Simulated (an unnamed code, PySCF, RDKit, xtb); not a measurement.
**Which structure has the formula C2H5Br?**

Given the formula C2H5Br and nothing else, which arrangement of the atoms is the most stable in the gas at 298.15 K, and what are its properties?

Plan: many cheap relaxations first (GFN2-xTB), then density-functional screening, relaxation at B3LYP/6-31G*, vibrations and a final energy. The numbers are computed, not measured.

4 further runs of the same task are left out: 4 set aside as unsound or not needed.

**1. Drawing up candidates**

All bonding patterns within simple valence rules are listed by program: one Lewis structure each, at most two rings and one unusual centre or charged pair. O–O, O–halogen and N–halogen bonds and N–N–N chains are not drawn. That gives 1 candidate.

```tsv
label	SMILES	spin
c015	CCBr	singlet
```

Candidates are built by distance geometry, with a force field where one applies, in up to four conformers (letters a to d). 4 starts with atoms placed at random are added, to find patterns that the rules miss.

**2. First filter: tight binding**

All 5 starts are relaxed the same way. One of them, c254 (atoms placed at random), in full:

File start.xyz:

```xyz
8
c254
C      0.302980    -0.103530     1.327550
C     -1.337040     0.686340     0.659960
Br     0.588340    -0.400250    -0.823700
H      1.531090    -0.427670     0.903890
H     -0.404400     1.080220     1.464380
H      1.976740     0.366660    -1.343700
H      0.788560    -1.318630     0.784360
H     -0.295330     0.530170    -1.678330
```

The run is started by

```
$ xtb start.xyz --gfn 2 --opt
```

Output, shortened:

```text
* xtb version 6.7.1
[...]
          :  # basis functions                  23          :
[...]
          :  # electrons                        20          :
[...]
          :  Hamiltonian                  GFN2-xTB          :
[...]
          :  net charge                          0          :
          :  unpaired electrons                  0          :
[...]
   *** convergence criteria satisfied after 28 iterations ***
[...]
   *** GEOMETRY OPTIMIZATION CONVERGED AFTER 66 ITERATIONS ***
[...]
   *** convergence criteria satisfied after 3 iterations ***
[...]
         ::                     SUMMARY                     ::
         :::::::::::::::::::::::::::::::::::::::::::::::::::::
         :: total energy             -10.784137705906 Eh    ::
         :: gradient norm              0.000913846876 Eh/a0 ::
         :: HOMO-LUMO gap              6.172428062446 eV    ::
         ::.................................................::
         :: SCC energy               -10.983941774654 Eh    ::
         :: -> isotropic ES            0.011391975975 Eh    ::
         :: -> anisotropic ES          0.006366802013 Eh    ::
         :: -> anisotropic XC          0.022256723262 Eh    ::
         :: -> dispersion             -0.003145136918 Eh    ::
         :: repulsion energy           0.199804068748 Eh    ::
         :: add. restraining           0.000000000000 Eh    ::
         :: total charge               0.000000000000 e     ::
         :::::::::::::::::::::::::::::::::::::::::::::::::::::
[...]
        10        2.0000           -0.4177916             -11.3687 (HOMO)
        11                         -0.1909590              -5.1963 (LUMO)
[...]
     #   Z          covCN         q      C6AA      α(0)
     1   6          1.909    -0.079    33.276     9.316
     2   6          1.909    -0.073    33.093     9.290
     3  35          0.872    -0.295   193.174    22.409
     4   1          0.807    -0.009     3.266     2.838
     5   1          0.928     0.091     1.868     2.137
     6   1          0.807     0.006     3.005     2.722
     7   1          0.928     0.091     1.869     2.138
     8   1          0.872     0.268     0.817     1.416
[...]
     #   Z sym  total        # sym  WBO       # sym  WBO       # sym  WBO
 ---------------------------------------------------------------------------
     1   6      3.974 --     2      2.969     7      0.966
     2   6      3.973 --     1      2.969     5      0.967
     3  35      0.919 --     8      0.895
     4   1      1.000 --     6      0.996
     5   1      0.992 --     2      0.967
     6   1      1.000 --     4      0.996
     7   1      0.992 --     1      0.966
     8   1      0.928 --     3      0.895
 ---------------------------------------------------------------------------
[...]
molecular dipole:
                 x           y           z       tot (Debye)
 q only:       -0.010       0.124       0.899
   full:        0.002       0.204       1.298       3.340
molecular quadrupole (traceless):
[...]
          | TOTAL ENERGY              -10.784137705906 Eh   |
          | GRADIENT NORM               0.000913846876 Eh/α |
          | HOMO-LUMO GAP               6.172428062446 eV   |
           -------------------------------------------------
[...]
```

**3. The minima found**

5 of the 5 relaxations converged. 5 distinct structures remain:

```tsv
label	start	SMILES after	spin	energy (kcal/mol)	note
c015a	drawn	CCBr	singlet	0.0	
c849	random	Br.C=C	singlet	29.5	fell apart
c306	random	C=CBr.[H][H]	singlet	47.7	fell apart
c254	random	Br.C#C.[H][H]	singlet	80.0	fell apart
c074	random	[CH2][Br][CH3] ‡	singlet	85.9
```

‡ marks the bonded skeleton alone, with all bonds drawn single: no Lewis structure was assigned that passes a check against the bond lengths.

**4. Screening with a density functional**

A choice of the minima (the low ones first, few conformers of a pattern, up to a cap) and the lowest that fell apart get a single point at r2SCAN-D4/def2-SVP on the tight-binding geometry, and one at HF/STO-3G for comparison. The lowest singlets are also tried as triplets at the same geometry (label ending in t). The first, c015a:

File input.yaml:

```yaml
basis:
  gaussian:
    orbitals: def2-SVP
crystal:
  periodic: [false, false, false]
  atoms:
    - {symbol: C, position_ang: [-0.227612, 0.773145, -1.985095]}
    - {symbol: C, position_ang: [-0.517385, -0.699800, -2.170655]}
    - {symbol: Br, position_ang: [0.913479, -1.801598, -1.409254]}
    - {symbol: H, position_ang: [0.703580, 1.047638, -2.476301]}
    - {symbol: H, position_ang: [-0.146612, 1.020649, -0.928541]}
    - {symbol: H, position_ang: [-1.037205, 1.358225, -2.418598]}
    - {symbol: H, position_ang: [-1.430717, -1.001348, -1.659606]}
    - {symbol: H, position_ang: [-0.576856, -0.971997, -3.223474]}
scf:
  lower_state_search: "off"
hamiltonian:
  xc: r2scan
  dispersion: d4
```

The run is started by

```
$ dft run input.yaml --threads 1 --pin off --max-ram 2610MiB --events-out events.jsonl --progress --plain --runs-dir runs
```

Output, shortened:

```text
Warning: RAYON_NUM_THREADS=1 ignored (pool sized by the plan → 1); use --threads N
Functional definition: r2SCAN
  name "r2SCAN"
[...]
951 factors; their error is unknown
[...]
mean field -72190.39498527 eV, -2652.9480833014 hartree, gradient 2.4e-6 eV, S^2 0.000000; 0 other end points of the search recorded, 0 dependent functions left out
reference -72190.39499297 eV, -2652.9480835844 hartree; 26, 26 occupied and 59, 59 virtual orbitals, 951 factors
Total energy: -72190.42349231 eV, -2652.9491309158 hartree
Checks for a lower state left out: stability, starts, cluster_reference, orbital_swaps, neighbouring_geometries, increment
```

It took 2.2 s on 1 thread of Arm Neoverse V2, shared host.

Relative energies in kcal/mol, each column from its lowest structure that stays in one piece:

```tsv
label	SMILES	spin	GFN2-xTB	HF/STO-3G	r2SCAN-D4/def2-SVP
c015a	CCBr	singlet	0.0	0.0	0.0
c849	Br.C=C	singlet	29.5	58.1	25.1
c074	[CH2][Br][CH3] ‡	singlet	85.9	145.6	98.3
c015at	CCBr	triplet	–	–	132.9
c074t	[CH2][Br][CH3] ‡	triplet	–	–	152.4
```

‡ marks the bonded skeleton alone, with all bonds drawn single: no Lewis structure was assigned that passes a check against the bond lengths.

**5. Refinement at B3LYP/6-31G***

3 candidates are relaxed at B3LYP/6-31G* (chosen among the lowest in one piece, with other spins of them); 1 did not finish. The first, c015a:

Changes to input.yaml since step 4:

```diff
@@ -1,4 +1 @@
-basis:
-  gaussian:
-    orbitals: def2-SVP
 crystal:
@@ -14,6 +11,12 @@
     - {symbol: H, position_ang: [-0.576856, -0.971997, -3.223474]}
+basis:
+  gaussian:
+    orbitals: 6-31G_st_-spherical.json
+hamiltonian:
+  xc: {name: B3LYP}
+relax:
+  f_tol: 0.003
+magnetization:
+  spin_polarized: false
 scf:
-  lower_state_search: "off"
-hamiltonian:
-  xc: r2scan
-  dispersion: d4
+  lower_state_search: off
```

The basis set 6-31G* is read from a file made from the Basis Set Exchange's data (not shown).

The run is started by

```
$ dft run input.yaml --threads 1 --pin off --max-ram 2610MiB --events-out events.jsonl --progress --plain --runs-dir runs
```

Output, shortened:

```text
Warning: RAYON_NUM_THREADS=1 ignored (pool sized by the plan → 1); use --threads N
[...]
Functional definition: B3LYP
  name "B3LYP"
[...]
842 factors; integrals over basis functions are off by at most 4.0e-4 eV
[...]
mean field -72194.59253034 eV, -2653.1023402375 hartree, gradient 3.1e-6 eV, S^2 0.000000; 0 other end points of the search recorded, 0 dependent functions left out
[...]
reference -72194.59271146 eV, -2653.1023468935 hartree; 26, 26 occupied and 44, 44 virtual orbitals, 842 factors
relax step   1: F+E_penalty+E_count = -72194.59253034 eV  Δ(F+E_penalty+E_count) = +0.000e0 eV  max|allowed force component| = 2.876e-1 eV/Å  Δτ_max = 0.0000 Å  (14 SCF iters, accepted)
[...]
relax step   4: F+E_penalty+E_count = -72194.60394548 eV  Δ(F+E_penalty+E_count) = -1.023e-4 eV  max|allowed force component| = 1.530e-2 eV/Å  Δτ_max = 0.0023 Å  (13 SCF iters, accepted)
[...]
Total energy: -72194.60413784 eV, -2653.1027668053 hartree
Atom 0 at    -0.225587     0.779534    -1.983741 Å, force    -0.000980    -0.000109    -0.000548 eV/Å
Atom 1 at    -0.519809    -0.697129    -2.171961 Å, force     0.000604     0.000294     0.000301 eV/Å
Atom 2 at     0.918318    -1.836729    -1.405923 Å, force     0.000038     0.000095     0.000040 eV/Å
Atom 3 at     0.705504     1.067302    -2.480429 Å, force     0.000233     0.000101    -0.000121 eV/Å
Atom 4 at    -0.146452     1.038660    -0.924011 Å, force     0.000072     0.000123     0.000295 eV/Å
Atom 5 at    -1.044163     1.366765    -2.421011 Å, force     0.000621     0.000241     0.000375 eV/Å
Atom 6 at    -1.430709    -1.011123    -1.661718 Å, force    -0.000476    -0.000374     0.000116 eV/Å
Atom 7 at    -0.576430    -0.982366    -3.222730 Å, force    -0.000113    -0.000370    -0.000459 eV/Å
Dipole moment:    -0.329142     0.312987    -0.174362 e Å
Checks for a lower state left out: stability, starts, cluster_reference, orbital_swaps, neighbouring_geometries, increment
```

It took 11 s on 1 thread of Arm Neoverse V2, shared host.

Energy change by step (eV): 0.0000, -0.0101, -0.0113, -0.0114, -0.0114.

After the run. Bond lengths: C1–C2 1.517 Å, C2–Br3 1.988 Å, C1–H4 1.094 Å, C1–H5 1.094 Å, C1–H6 1.098 Å, C2–H7 1.090 Å, C2–H8 1.090 Å. Some angles: C1–C2–Br3 111.7°, C1–C2–H7 112.6°, C1–C2–H8 112.6°, Br3–C2–H7 105.0°, Br3–C2–H8 105.0°, C2–C1–H4 111.4°, C2–C1–H5 111.4°, C2–C1–H6 109.1°, H7–C2–H8 109.4°, H4–C1–H5 108.4°.

**6. After refinement**

```tsv
label	spin	r2SCAN-D4/def2-SVP (kcal/mol)	B3LYP/6-31G*, relaxed (kcal/mol)	time
c015a	singlet	0.0	0.0	11 s
c074	singlet	98.3	99.5	29 s
```

c015a: Bond lengths: C1–C2 1.517 Å, C2–Br3 1.988 Å, C1–H4 1.094 Å, C1–H5 1.094 Å, C1–H6 1.098 Å, C2–H7 1.090 Å, C2–H8 1.090 Å. Some angles: C1–C2–Br3 111.7°, C1–C2–H7 112.6°, C1–C2–H8 112.6°, Br3–C2–H7 105.0°, Br3–C2–H8 105.0°, C2–C1–H4 111.4°, C2–C1–H5 111.4°, C2–C1–H6 109.1°, H7–C2–H8 109.4°, H4–C1–H5 108.4°.

c074: Bond lengths: C1–Br3 2.032 Å, C2–Br3 1.999 Å, C1–H4 1.102 Å, C2–H5 1.091 Å, C1–H6 1.102 Å, C2–H7 1.090 Å, C2–H8 1.090 Å. Angles: C1–Br3–C2 97.9°, Br3–C1–H4 99.6°, Br3–C1–H6 99.6°, Br3–C2–H5 100.9°, Br3–C2–H7 108.0°, Br3–C2–H8 108.1°, H4–C1–H6 107.4°, H5–C2–H7 113.3°, H5–C2–H8 113.4°, H7–C2–H8 112.3°.

**7. Vibrations and thermal terms**

The lowest few in one piece go on as finalists. Harmonic vibrations at B3LYP/6-31G* test each finalist and give the zero-point energy and the thermal terms. The first, c015a:

File input.yaml:

```yaml
crystal:
  periodic: [false, false, false]
  atoms:
    - {symbol: C, position_ang: [-0.225587, 0.779534, -1.983741]}
    - {symbol: C, position_ang: [-0.519809, -0.697129, -2.171961]}
    - {symbol: Br, position_ang: [0.918318, -1.836729, -1.405923]}
    - {symbol: H, position_ang: [0.705504, 1.067302, -2.480429]}
    - {symbol: H, position_ang: [-0.146452, 1.038660, -0.924011]}
    - {symbol: H, position_ang: [-1.044163, 1.366765, -2.421011]}
    - {symbol: H, position_ang: [-1.430709, -1.011123, -1.661718]}
    - {symbol: H, position_ang: [-0.576430, -0.982366, -3.222730]}
basis:
  gaussian: {orbitals: 6-31G_st_-spherical.json}
scf: {lower_state_search: off}
hamiltonian: {xc: {name: B3LYP}}
phonons: {}
```

The basis set 6-31G* is read from a file made from the Basis Set Exchange's data (not shown).

The run is started by

```
$ dft run input.yaml --threads 1 --pin off --max-ram 2610MiB --events-out events.jsonl --progress --plain --runs-dir runs
```

Output, shortened:

```text
Warning: RAYON_NUM_THREADS=1 ignored (pool sized by the plan → 1); use --threads N
Functional definition: B3LYP
  name "B3LYP"
[...]
841 factors; integrals over basis functions are off by at most 4.1e-4 eV
[...]
mean field -72194.60395609 eV, -2653.1027601261 hartree, gradient 2.8e-6 eV, S^2 0.000000; 0 other end points of the search recorded, 0 dependent functions left out
[...]
reference -72194.60413789 eV, -2653.1027668071 hartree; 26, 26 occupied and 44, 44 virtual orbitals, 841 factors
[...]
841 factors; integrals over basis functions are off by at most 4.1e-4 eV
mean field -72194.60377716 eV, -2653.1027535507 hartree, gradient 1.3e-6 eV, S^2 0.000000; 0 other end points of the search recorded, 0 dependent functions left out
[...]
reference -72194.60395898 eV, -2653.1027602322 hartree; 26, 26 occupied and 44, 44 virtual orbitals, 841 factors
[...]
Atom 1 at    -0.519809    -0.697129    -2.171961 Å, force     0.000610     0.000305     0.000283 eV/Å
Atom 2 at     0.918318    -1.836729    -1.405923 Å, force     0.000041     0.000090     0.000043 eV/Å
Atom 3 at     0.705504     1.067302    -2.480429 Å, force     0.000222     0.000097    -0.000113 eV/Å
Atom 4 at    -0.146452     1.038660    -0.924011 Å, force     0.000073     0.000121     0.000302 eV/Å
Atom 5 at    -1.044163     1.366765    -2.421011 Å, force     0.000628     0.000233     0.000378 eV/Å
Atom 6 at    -1.430709    -1.011123    -1.661718 Å, force    -0.000486    -0.000381     0.000121 eV/Å
Atom 7 at    -0.576430    -0.982366    -3.222730 Å, force    -0.000113    -0.000370    -0.000447 eV/Å
Dipole moment:    -0.329141     0.312987    -0.174362 e Å
Vibrations: 262.16 282.74 552.76 782.14 981.92 1044.21 1089.24 1278.95 1297.43 1440.99 1513.91 1514.59 1529.38 3049.25 3114.29 3127.01 3143.79 3185.39 cm⁻¹, zero-point energy 1.809558 eV
Checks for a lower state left out: stability, starts, cluster_reference, orbital_swaps, neighbouring_geometries, increment
```

Wall time 84 s (1 thread of Arm Neoverse V2, shared host).

**8. Thermal terms of the finalists**

At 298.15 K and 1 atm, ideal gas, rigid rotor and harmonic oscillator:

```tsv
label	SMILES	spin	point group	lowest mode (cm⁻¹)	zero-point (kcal/mol)	G − E (kcal/mol)
c015a	CCBr	singlet	Cs	262	41.7	24.5
c074	[CH2][Br][CH3] ‡	singlet	Cs	76	38.1	20.0
```

‡ marks the bonded skeleton alone, with all bonds drawn single: no Lewis structure was assigned that passes a check against the bond lengths.

**9. Energies at the top level**

Each finalist gets a single point at CCSD(T)/def2-TZVP.

c015a, CCSD(T)/def2-TZVP:

Changes to input.yaml since step 7:

```diff
@@ -12,5 +12,6 @@
 basis:
-  gaussian: {orbitals: 6-31G_st_-spherical.json}
-scf: {lower_state_search: off}
-hamiltonian: {xc: {name: B3LYP}}
-phonons: {}
+  gaussian:
+    orbitals: def2-TZVP
+correlation:
+  method: ccsd_t
+  frozen_orbitals: {H: 0, C: 1, Br: 9}
```

The run is started by

```
$ dft run input.yaml --threads 1 --pin off --max-ram 2610MiB --events-out events.jsonl --progress --plain --runs-dir runs
```

Output, shortened:

```text
Warning: RAYON_NUM_THREADS=1 ignored (pool sized by the plan → 1); use --threads N
Functional definition: HF
  name "HF"
[...]
972 factors; integrals over basis functions are off by at most 1.2e-3 eV
[...]
mean field -72139.98615462 eV, -2651.0955929433 hartree, gradient 2.1e-6 eV, S^2 0.000000; 0 other end points of the search recorded, 0 dependent functions left out
11 core orbitals not correlated: weight in the atoms' cores, before any rotation towards them, 1.000 or more for the frozen orbitals, at most 0.000 for the correlated occupied ones
reference -72139.98615462 eV, -2651.0955929433 hartree; 15, 15 occupied and 114, 114 virtual orbitals, 972 factors
second order -16.86186621 eV of doubles, -0.00000000 eV of singles
cycle   1  -17.26084166 eV  change   -4.0e-1 eV  update   7.9e-2
[...]
cycle   8  -17.73183893 eV  change   -2.7e-5 eV  update   2.3e-5
perturbative correction -0.63978563 eV, -0.0235116884 hartree
Total energy: -72158.35777918 eV, -2651.7707376932 hartree
```

Wall time 42 s (1 thread of Arm Neoverse V2, shared host); peak memory 0.88 GiB.

**10. c074 at CCSD(T)/def2-TZVP**

File input.yaml:

```yaml
crystal:
  periodic: [false, false, false]
  atoms:
    - {symbol: C, position_ang: [-0.185372, -0.236765, 1.665241]}
    - {symbol: C, position_ang: [0.914333, 0.163256, -1.141106]}
    - {symbol: Br, position_ang: [1.480627, 0.480848, 0.749036]}
    - {symbol: H, position_ang: [-0.450582, 0.639250, 2.278113]}
    - {symbol: H, position_ang: [-0.069531, -0.283176, -0.989899]}
    - {symbol: H, position_ang: [0.277706, -0.979454, 2.334042]}
    - {symbol: H, position_ang: [0.877389, 1.126787, -1.648646]}
    - {symbol: H, position_ang: [1.631928, -0.517146, -1.598851]}
basis:
  gaussian: {orbitals: def2-TZVP}
total_charge: 0
correlation: {method: ccsd_t, frozen_orbitals: {H: 0, C: 1, Br: 9}}
```

The run is started by

```
$ dft run input.yaml --threads 1 --pin off --max-ram 2610MiB --events-out events.jsonl --progress --plain --runs-dir runs
```

Output, shortened:

```text
Warning: RAYON_NUM_THREADS=1 ignored (pool sized by the plan → 1); use --threads N
Functional definition: HF
  name "HF"
[...]
974 factors; integrals over basis functions are off by at most 1.3e-3 eV
[...]
mean field -72135.65309764 eV, -2650.9363560363 hartree, gradient 2.0e-6 eV, S^2 0.000000; 0 other end points of the search recorded, 0 dependent functions left out
11 core orbitals not correlated: weight in the atoms' cores, before any rotation towards them, 1.000 or more for the frozen orbitals, at most 0.000 for the correlated occupied ones
reference -72135.65309764 eV, -2650.9363560363 hartree; 15, 15 occupied and 114, 114 virtual orbitals, 974 factors
second order -16.95216566 eV of doubles, -0.00000000 eV of singles
cycle   1  -17.34072488 eV  change   -3.9e-1 eV  update   9.4e-2
[...]
cycle  11  -17.88685191 eV  change   -1.6e-5 eV  update   1.0e-5
perturbative correction -0.71040322 eV, -0.0261068367 hartree
Total energy: -72154.25035276 eV, -2651.6197925565 hartree
```

Run time: 47 s. Hardware: 1 thread of Arm Neoverse V2, shared host; peak memory 0.88 GiB.

**11. Putting it together**

Energies in kcal/mol from c015a; G adds the thermal terms to the CCSD(T)/def2-TZVP energy. The columns left of the relaxed level are at the tight-binding geometries.

```tsv
label	SMILES	spin	GFN2-xTB	HF/STO-3G	r2SCAN-D4/def2-SVP	B3LYP/6-31G*	HF/def2-TZVP	MP2/def2-TZVP	CCSD(T)/def2-TZVP	G	share at equilibrium	T1
c015a	CCBr	singlet	0.0	0.0	0.0	0.0	0.0	0.0	0.0	0.0	100.0 %	0.008
c074	[CH2][Br][CH3] ‡	singlet	85.9	145.6	98.3	99.5	99.9	97.8	94.7	90.2	< 0.1 %	0.015
```

‡ marks the bonded skeleton alone, with all bonds drawn single: no Lewis structure was assigned that passes a check against the bond lengths.

Lowest found: c015a, `CCBr`, a singlet of point group Cs. Bond lengths: C1–C2 1.517 Å, C2–Br3 1.988 Å, C1–H4 1.094 Å, C1–H5 1.094 Å, C1–H6 1.098 Å, C2–H7 1.090 Å, C2–H8 1.090 Å. Some angles: C1–C2–Br3 111.7°, C1–C2–H7 112.6°, C1–C2–H8 112.6°, Br3–C2–H7 105.0°, Br3–C2–H8 105.0°, C2–C1–H4 111.4°, C2–C1–H5 111.4°, C2–C1–H6 109.1°, H7–C2–H8 109.4°, H4–C1–H5 108.4°.

```xyz
8

C    -0.2256    0.7795   -1.9837
C    -0.5198   -0.6971   -2.1720
Br    0.9183   -1.8367   -1.4059
H     0.7055    1.0673   -2.4804
H    -0.1465    1.0387   -0.9240
H    -1.0442    1.3668   -2.4210
H    -1.4307   -1.0111   -1.6617
H    -0.5764   -0.9824   -3.2227
```

**12. Density, orbitals and dipole (PBE0/def2-TZVPD)**

File input.yaml:

```yaml
crystal:
  periodic: [false, false, false]
  atoms:
    - {symbol: C, position_ang: [-0.225587, 0.779534, -1.983741]}
    - {symbol: C, position_ang: [-0.519809, -0.697129, -2.171961]}
    - {symbol: Br, position_ang: [0.918318, -1.836729, -1.405923]}
    - {symbol: H, position_ang: [0.705504, 1.067302, -2.480429]}
    - {symbol: H, position_ang: [-0.146452, 1.038660, -0.924011]}
    - {symbol: H, position_ang: [-1.044163, 1.366765, -2.421011]}
    - {symbol: H, position_ang: [-1.430709, -1.011123, -1.661718]}
    - {symbol: H, position_ang: [-0.576430, -0.982366, -3.222730]}
basis:
  gaussian:
    orbitals: def2-TZVPD
magnetization:
  spin_polarized: false
  initial_magnetization: 0
hamiltonian:
  xc: {name: PBE0}
output:
  forces: true
  orbitals: {seedname: orbitals}
```

The run is started by

```
$ dft run input.yaml --threads 1 --pin off --max-ram 2610MiB --events-out events.jsonl --progress --plain --runs-dir runs
```

Output, shortened:

```text
Warning: RAYON_NUM_THREADS=1 ignored (pool sized by the plan → 1); use --threads N
Functional definition: PBE0
  name "PBE0"
[...]
1075 factors; their error is unknown
[...]
mean field -72192.17099271 eV, -2653.0133503712 hartree, gradient 5.5e-5 eV, S^2 0.000000; 0 other end points of the search recorded, 0 dependent functions left out
[...]
reference -72192.17103187 eV, -2653.0133518102 hartree; 26, 26 occupied and 150, 150 virtual orbitals, 1075 factors
Total energy: -72192.17103187 eV, -2653.0133518102 hartree
Atom 0 at    -0.225587     0.779534    -1.983741 Å, force    -0.019097    -0.242374    -0.014944 eV/Å
Atom 1 at    -0.519809    -0.697129    -2.171961 Å, force     0.316879     0.042499     0.174142 eV/Å
Atom 2 at     0.918318    -1.836729    -1.405923 Å, force    -0.421068     0.349760    -0.223975 eV/Å
Atom 3 at     0.705504     1.067302    -2.480429 Å, force    -0.090327    -0.044530     0.044662 eV/Å
Atom 4 at    -0.146452     1.038660    -0.924011 Å, force    -0.010340    -0.041810    -0.101332 eV/Å
Atom 5 at    -1.044163     1.366765    -2.421011 Å, force     0.079553    -0.073765     0.042217 eV/Å
Atom 6 at    -1.430709    -1.011123    -1.661718 Å, force     0.101190     0.006086    -0.013412 eV/Å
Atom 7 at    -0.576430    -0.982366    -3.222730 Å, force     0.043210     0.004134     0.092642 eV/Å
Dipole moment:    -0.316782     0.308751    -0.167676 e Å
```

Wall time 7.5 s (1 thread of Arm Neoverse V2, shared host).

(Part 1 of 2 ends here.)
